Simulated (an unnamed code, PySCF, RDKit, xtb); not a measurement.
# GaSiNH3: a search for the lowest isomer, part 2 of 2

Only the formula GaSiNH3 is given (odd number of electrons). Aim: find the structure of lowest free energy at 298.15 K, then its properties.

xtb, the unnamed code and PySCF; isolated molecules. The steps go on from the part before.

### Step 12. c812 at CCSD(T)/def2-SVP

Input file input.yaml:

```yaml
crystal:
  periodic: [false, false, false]
  atoms:
    - {symbol: Ga, position_ang: [-0.522243, 1.826318, 0.990343]}
    - {symbol: N, position_ang: [-0.089853, -0.357513, 0.100025]}
    - {symbol: Si, position_ang: [0.286110, 0.802413, -1.332020]}
    - {symbol: H, position_ang: [0.640878, -0.869504, 0.610307]}
    - {symbol: H, position_ang: [-0.915981, -0.961188, 0.005085]}
    - {symbol: H, position_ang: [1.615970, 1.247284, -0.643721]}
basis:
  gaussian: {orbitals: def2-SVP}
magnetization: {spin_polarized: true, initial_magnetization: 1}
correlation: {method: ccsd_t, frozen_orbitals: {Si: 5, "N": 1, H: 0, Ga: 9}}
scf: {omitted_lower_state_checks: [cluster_reference]}
```

On the command line:

```console
$ dft run input.yaml --threads 1 --pin off --max-ram 2610MiB --events-out events.jsonl --progress --plain --runs-dir runs
```

The log of the run, shortened:

```text
Warning: RAYON_NUM_THREADS=1 ignored (pool sized by the plan → 1); use --threads N
Functional definition: HF
  name "HF"
[...]
786 factors; integrals over basis functions are off by at most 8.3e-4 eV
[...]
mean field -61714.52657099 eV, -2267.9670198755 hartree, gradient 1.7e-6 eV, S^2 0.821474; 2 other end points of the search recorded, 0 dependent functions left out
15 core orbitals not correlated: weight in the atoms' cores, before any rotation towards them, 1.000 or more for the frozen orbitals, at most 0.000 for the correlated occupied ones
reference -61714.52657099 eV, -2267.9670198755 hartree; 13, 12 occupied and 51, 52 virtual orbitals, 786 factors
second order -12.22878112 eV of doubles, -0.00000000 eV of singles
cycle   1  -12.31053709 eV  change   -8.2e-2 eV  update   1.1e-1
[...]
cycle  13  -12.96725650 eV  change   -2.5e-5 eV  update   1.6e-5
perturbative correction -0.46718246 eV, -0.0171686386 hartree
Total energy: -61727.96100995 eV, -2268.4607264009 hartree
Checks for a lower state left out: cluster_reference
```

It took 31 s on 1 thread of AMD EPYC (Zen 3), shared host; peak memory 0.38 GiB.

### Step 13. Putting it together

Energies in kcal/mol from c839b; G adds the thermal terms to the CCSD(T)/def2-SVP + MP2/def2-TZVPP - MP2/def2-SVP energy.

```csv
label,SMILES,spin,BLYP-D3(BJ)/def2-SVP,HF/def2-SVP,MP2/def2-SVP,CCSD(T)/def2-SVP + MP2/def2-TZVPP - MP2/def2-SVP,G,share at equilibrium,T1
c839b,[SiH2][NH][Ga],doublet,0.0,0.0,0.0,0.0,0.0,100.0 %,0.018
c812,N[SiH][Ga],doublet,5.7,15.3,13.3,9.9,11.8,< 0.1 %,0.021
```

Lowest found: c839b, `[SiH2][NH][Ga]`, a doublet of point group C1. Bond lengths: Ga1–N2 1.944 Å, N2–Si3 1.758 Å, Si3–H4 1.516 Å, Si3–H5 1.519 Å, N2–H6 1.031 Å. Angles: Ga1–N2–Si3 125.0°, Ga1–N2–H6 119.3°, Si3–N2–H6 115.8°, N2–Si3–H4 104.8°, N2–Si3–H5 113.0°, H4–Si3–H5 108.6°.

```xyz
6

Ga   -0.4906   -2.1814   -2.0147
N     0.5203   -0.5208   -1.9860
Si    1.1316    0.2612   -0.5353
H     0.6371   -0.6023    0.6079
H     0.5932    1.6695   -0.3468
H     0.7003   -0.0253   -2.8718
```

### Step 14. Density, orbitals and dipole (PBE0/def2-TZVPD)

Input file input.yaml:

```yaml
crystal:
  periodic: [false, false, false]
  atoms:
    - {symbol: Ga, position_ang: [-0.490559, -2.181412, -2.014740]}
    - {symbol: N, position_ang: [0.520287, -0.520762, -1.985972]}
    - {symbol: Si, position_ang: [1.131641, 0.261212, -0.535288]}
    - {symbol: H, position_ang: [0.637123, -0.602299, 0.607869]}
    - {symbol: H, position_ang: [0.593211, 1.669510, -0.346824]}
    - {symbol: H, position_ang: [0.700326, -0.025290, -2.871750]}
basis:
  gaussian:
    orbitals: def2-TZVPD
output: {forces: true, orbitals: {seedname: orbitals}}
magnetization:
  spin_polarized: true
  initial_magnetization: 1
hamiltonian:
  xc: pbe0
```

On the command line:

```console
$ dft run input.yaml --threads 1 --pin off --max-ram 2610MiB --events-out events.jsonl --progress --plain --runs-dir runs
```

The log of the run, shortened:

```text
Warning: RAYON_NUM_THREADS=1 ignored (pool sized by the plan → 1); use --threads N
Functional definition: PBE0
  name "PBE0"
[...]
1052 factors; their error is unknown
[...]
mean field -61782.95096603 eV, -2270.4815700133 hartree, gradient 4.5e-5 eV, S^2 0.753312; 0 other end points of the search recorded, 0 dependent functions left out
[...]
reference -61782.95099869 eV, -2270.4815712135 hartree; 28, 27 occupied and 133, 134 virtual orbitals, 1052 factors
[...]
Atom 1 at     0.520287    -0.520762    -1.985972 Å, force     0.163219     0.263237     0.141357 eV/Å
Atom 2 at     1.131641     0.261212    -0.535288 Å, force    -0.601743    -0.323246    -0.544935 eV/Å
Atom 3 at     0.637123    -0.602299     0.607869 Å, force     0.108079     0.159828    -0.195309 eV/Å
Atom 4 at     0.593211     1.669510    -0.346824 Å, force     0.130079    -0.287832    -0.037762 eV/Å
Atom 5 at     0.700326    -0.025290    -2.871750 Å, force    -0.117347    -0.327671     0.602661 eV/Å
Dipole moment:    -0.105668    -0.114233    -0.287733 e Å
```

Wall time 31 s (1 thread of AMD EPYC (Zen 3), shared host); peak memory 0.45 GiB.

### Step 15. Frequencies after a tight-binding relaxation (GFN2-xTB)

Input file start.xyz:

```xyz
6
c839b
Ga    -0.490559    -2.181412    -2.014740
N      0.520287    -0.520762    -1.985972
Si     1.131641     0.261212    -0.535288
H      0.637123    -0.602299     0.607869
H      0.593211     1.669510    -0.346824
H      0.700326    -0.025290    -2.871750
```

On the command line:

```console
$ xtb start.xyz --gfn 2 --ohess tight --uhf 1
```

The log of the run, shortened:

```text
[...]
         ::                     SUMMARY                     ::
         :::::::::::::::::::::::::::::::::::::::::::::::::::::
         :: total energy              -7.356545431366 Eh    ::
         :: gradient norm              0.000048810385 Eh/a0 ::
         :: HOMO-LUMO gap              2.289293372767 eV    ::
         ::.................................................::
         :: SCC energy                -7.409705811248 Eh    ::
         :: -> isotropic ES            0.031007299436 Eh    ::
         :: -> anisotropic ES          0.002607513811 Eh    ::
         :: -> anisotropic XC          0.002401239400 Eh    ::
         :: -> dispersion             -0.004134057851 Eh    ::
         :: repulsion energy           0.053160379882 Eh    ::
         :: add. restraining           0.000000000000 Eh    ::
         :: total charge               0.000000000000 e     ::
         :::::::::::::::::::::::::::::::::::::::::::::::::::::
[...]
          | TOTAL ENERGY               -7.356545431366 Eh   |
          | TOTAL ENTHALPY             -7.321794977943 Eh   |
          | TOTAL FREE ENERGY          -7.357671033207 Eh   |
          | GRADIENT NORM               0.000048806697 Eh/α |
[...]
```

### Step 16. Electronic excitations (TD-CAM-B3LYP/def2-SVPD)

Input file job.py:

```python
from pyscf import gto, dft, tdscf

molecule = gto.M(
    atom=[
    ('Ga', (-0.490559, -2.181412, -2.014740)),
    ('N', (0.520287, -0.520762, -1.985972)),
    ('Si', (1.131641, 0.261212, -0.535288)),
    ('H', (0.637123, -0.602299, 0.607869)),
    ('H', (0.593211, 1.669510, -0.346824)),
    ('H', (0.700326, -0.025290, -2.871750)),
],
    verbose=3,
    spin=1,
    max_memory=1860,
    basis='def2-svpd',
)

mf = dft.UKS(molecule)
mf.xc = 'cam-b3lyp'
mf = mf.density_fit(auxbasis='def2-universal-jkfit')
mf.grids.level = 2
mf.max_cycle = 100
mf.kernel()
if not mf.converged:
    mf = mf.newton().run(mf.mo_coeff, mf.mo_occ)

e_tot = mf.e_tot
print('E(%s) = %.9f' % ('CAM-B3LYP', e_tot))

td = mf.TDA()
td.nstates = 5
td.kernel()
td.analyze()
roots = td.e * 27.211386
osc = td.oscillator_strength()
print('state   eV      nm      f')
for i, (w, f) in enumerate(zip(roots, osc), 1):
    print('%3d %9.4f %8.1f %9.5f' % (i, w, 1239.842 / w, f))
```

On the command line:

```console
$ OMP_NUM_THREADS=1 python job.py
```

The log of the run:

```text
WARN: HOMO -0.148844412321537 >= LUMO -0.148844412321538

converged SCF energy = -2270.6119112055  <S^2> = 0.75294117  2S+1 = 2.002939
E(CAM-B3LYP) = -2270.611911205
Excitation energies (eV)
[3.00207693 3.34840843 3.40923259 3.74376836 4.07736632]

** Excitation energies and oscillator strengths **
state   eV      nm      f
  1    3.0021    413.0   0.00305
  2    3.3484    370.3   0.00511
  3    3.4092    363.7   0.01032
  4    3.7438    331.2   0.02349
  5    4.0774    304.1   0.01154
```

The roots found:

```
excited state  energy (eV)  strength
            1        3.002    0.0031
            2        3.348    0.0051
            3        3.409    0.0103
            4        3.744    0.0235
            5        4.077    0.0115
```

### Step 17. The cation at the same geometry (PBE0/def2-TZVPD)

Changes to input.yaml since step 14:

```diff
@@ -10,9 +10,4 @@
 basis:
-  gaussian:
-    orbitals: def2-TZVPD
-output: {forces: true, orbitals: {seedname: orbitals}}
-magnetization:
-  spin_polarized: true
-  initial_magnetization: 1
-hamiltonian:
-  xc: pbe0
+  gaussian: {orbitals: def2-TZVPD}
+total_charge: 1
+hamiltonian: {xc: pbe0}
```

On the command line:

```console
$ dft run input.yaml --threads 1 --pin off --max-ram 2610MiB --events-out events.jsonl --progress --plain --runs-dir runs
```

The log of the run, shortened:

```text
Warning: RAYON_NUM_THREADS=1 ignored (pool sized by the plan → 1); use --threads N
Functional definition: PBE0
  name "PBE0"
[...]
1052 factors; their error is unknown
[...]
mean field -61775.57774264 eV, -2270.2106090515 hartree, gradient 2.3e-5 eV, S^2 0.000000; 0 other end points of the search recorded, 0 dependent functions left out
reference -61775.57777227 eV, -2270.2106101405 hartree; 27, 27 occupied and 134, 134 virtual orbitals, 1052 factors
Total energy: -61775.57777227 eV, -2270.2106101405 hartree
```

Run time: 13 s. Hardware: 1 thread of AMD EPYC (Zen 3), shared host; peak memory 0.42 GiB.

Difference from the parent: 7.37 eV. Only this spin of the product was run; a higher spin can lie lower.

### Step 18. The anion at the same geometry (PBE0/def2-TZVPD)

Changes to input.yaml since step 17:

```diff
@@ -11,3 +11,4 @@
   gaussian: {orbitals: def2-TZVPD}
-total_charge: 1
-hamiltonian: {xc: pbe0}
+total_charge: -1
+hamiltonian: {xc: {name: PBE0}}
+scf: {lower_state_search: "off"}
```

On the command line:

```console
$ dft run input.yaml --threads 1 --pin off --max-ram 2610MiB --events-out events.jsonl --progress --plain --runs-dir runs
```

The log of the run, shortened:

```text
Warning: RAYON_NUM_THREADS=1 ignored (pool sized by the plan → 1); use --threads N
Functional definition: PBE0
  name "PBE0"
[...]
1052 factors; their error is unknown
[...]
mean field -61783.49113152 eV, -2270.5014207290 hartree, gradient 6.8e-6 eV, S^2 0.000000; 0 other end points of the search recorded, 0 dependent functions left out
reference -61783.49116568 eV, -2270.5014219842 hartree; 28, 28 occupied and 133, 133 virtual orbitals, 1052 factors
Total energy: -61783.49116568 eV, -2270.5014219842 hartree
Checks for a lower state left out: stability, starts, cluster_reference, orbital_swaps, neighbouring_geometries, increment
```

Wall time 7.8 s (1 thread of AMD EPYC (Zen 3), shared host); peak memory 0.42 GiB.

Parent less the species with the added electron: 0.54 eV.

### Step 19. The quartet at the same geometry (PBE0/def2-TZVPD)

Input file input.yaml:

```yaml
crystal:
  periodic: [false, false, false]
  atoms:
    - symbol: Ga
      position_ang: [-0.490559, -2.181412, -2.014740]
    - symbol: "N"
      position_ang: [0.520287, -0.520762, -1.985972]
    - symbol: Si
      position_ang: [1.131641, 0.261212, -0.535288]
    - symbol: H
      position_ang: [0.637123, -0.602299, 0.607869]
    - symbol: H
      position_ang: [0.593211, 1.669510, -0.346824]
    - symbol: H
      position_ang: [0.700326, -0.025290, -2.871750]
basis:
  gaussian:
    orbitals: def2-TZVPD
magnetization:
  spin_polarized: true
  initial_magnetization: 3
hamiltonian:
  xc: pbe0
```

On the command line:

```console
$ dft run input.yaml --threads 1 --pin off --max-ram 2610MiB --events-out events.jsonl --progress --plain --runs-dir runs
```

The log of the run, shortened:

```text
Warning: RAYON_NUM_THREADS=1 ignored (pool sized by the plan → 1); use --threads N
Functional definition: PBE0
  name "PBE0"
[...]
1052 factors; their error is unknown
[...]
mean field -61779.85107457 eV, -2270.3676511034 hartree, gradient 1.2e-5 eV, S^2 3.756539; 2 other end points of the search recorded, 0 dependent functions left out
reference -61779.85110829 eV, -2270.3676523426 hartree; 29, 26 occupied and 132, 135 virtual orbitals, 1052 factors
Total energy: -61779.85110829 eV, -2270.3676523426 hartree
```

Wall time 31 s (1 thread of AMD EPYC (Zen 3), shared host); peak memory 0.45 GiB.

It lies 3.10 eV above the doublet.

### Step 20. Stability of the SCF solution (PBE0/def2-SVP)

Input file job.py:

```python
from pyscf import gto, dft

system = gto.Mole()
system.atom = [
    ('Ga', (-0.490559, -2.181412, -2.014740)),
    ('N', (0.520287, -0.520762, -1.985972)),
    ('Si', (1.131641, 0.261212, -0.535288)),
    ('H', (0.637123, -0.602299, 0.607869)),
    ('H', (0.593211, 1.669510, -0.346824)),
    ('H', (0.700326, -0.025290, -2.871750)),
]
system.spin = 1
system.basis = 'def2-svp'
system.max_memory = 1860
system.verbose = 3
system.charge = 0
system.build()

mf = dft.UKS(system)
mf.xc = 'pbe0'
mf = mf.density_fit(auxbasis='def2-universal-jkfit')
mf.max_cycle = 100
mf.grids.level = 3
mf.kernel()
if not mf.converged:
    mf = mf.newton().run(mf.mo_coeff, mf.mo_occ)

energy = mf.e_tot
print('E(%s) = %.9f' % ('PBE0', energy))
mo_i, mo_e, stable_i, stable_e = mf.stability(internal=True, external=True, return_status=True)
print('stable: internal', stable_i, 'external', stable_e)
```

On the command line:

```console
$ OMP_NUM_THREADS=1 python job.py
```

The log of the run:

```text
WARN: HOMO -0.160493839684549 >= LUMO -0.160493839684549

converged SCF energy = -2270.06535304694  <S^2> = 0.75239717  2S+1 = 2.0023957
E(PBE0) = -2270.065353047
<class 'pyscf.df.df_jk.DFUKS'> wavefunction is stable in the internal stability analysis
<class 'pyscf.df.df_jk.DFUKS'> wavefunction is stable in the real -> complex stability analysis
<class 'pyscf.df.df_jk.DFUKS'> wavefunction has an UHF/UKS -> GHF/GKS instability
stable: internal True external False
```

The stability test raises a flag; for an open shell a flag towards a general spinor solution can be the free rotation of the spin.

### Step 21. What came out

What follows sums up all 2 parts.

```
                                                       quantity                                                                     value
                                         lowest structure found                                               [SiH2][NH][Ga], doublet, C1
                                                  next finalist                            N[SiH][Ga], doublet, 11.8 kcal/mol higher in G
                      share at equilibrium, among the finalists                                                                   100.0 %
                                                         funnel  59 starts, 26 minima at GFN2-xTB, 12 screening runs, 3 relaxed, 2 ranked
harmonic wavenumbers, lowest and highest (BLYP-D3(BJ)/def2-SVP)                                                          91 and 3413 cm⁻¹
                            rotational constants, same geometry                                               1.069, 0.0705, 0.06686 cm⁻¹
                                dipole moment (PBE0/def2-TZVPD)                                                                    1.57 D
           HOMO energy (highest over α and β) (PBE0/def2-TZVPD)                                                                  -5.37 eV
            LUMO energy (lowest over α and β) (PBE0/def2-TZVPD)                                                                  -2.04 eV
                     lowest excitation (TD-CAM-B3LYP/def2-SVPD)                                                       3.00 eV (f = 0.003)
                   strongest of the states computed, same level                                                       3.74 eV (f = 0.023)
             vertical ionisation energy (to the singlet cation)                                                                   7.37 eV
                                     vertical electron affinity                                                                   0.54 eV
                                  vertical quartet less doublet                                                                  +3.10 eV
```

`[SiH2][NH][Ga]` comes out lowest. The margin of 11.8 kcal/mol over the next finalist is beyond the usual error of the last level; it says nothing of structures that weren't ranked. BLYP-D3(BJ)/def2-SVP, HF/def2-SVP and MP2/def2-SVP already put its bonding pattern lowest among the structures in one piece. 2 minima inside the window were never screened. The stability test raises a flag; for an open shell a flag towards a general spinor solution can be the free rotation of the spin. Lowest found is not proven lowest: the search is finite, and each finalist counts with one conformer. Patterns outside the rules of the enumeration were met only by chance.
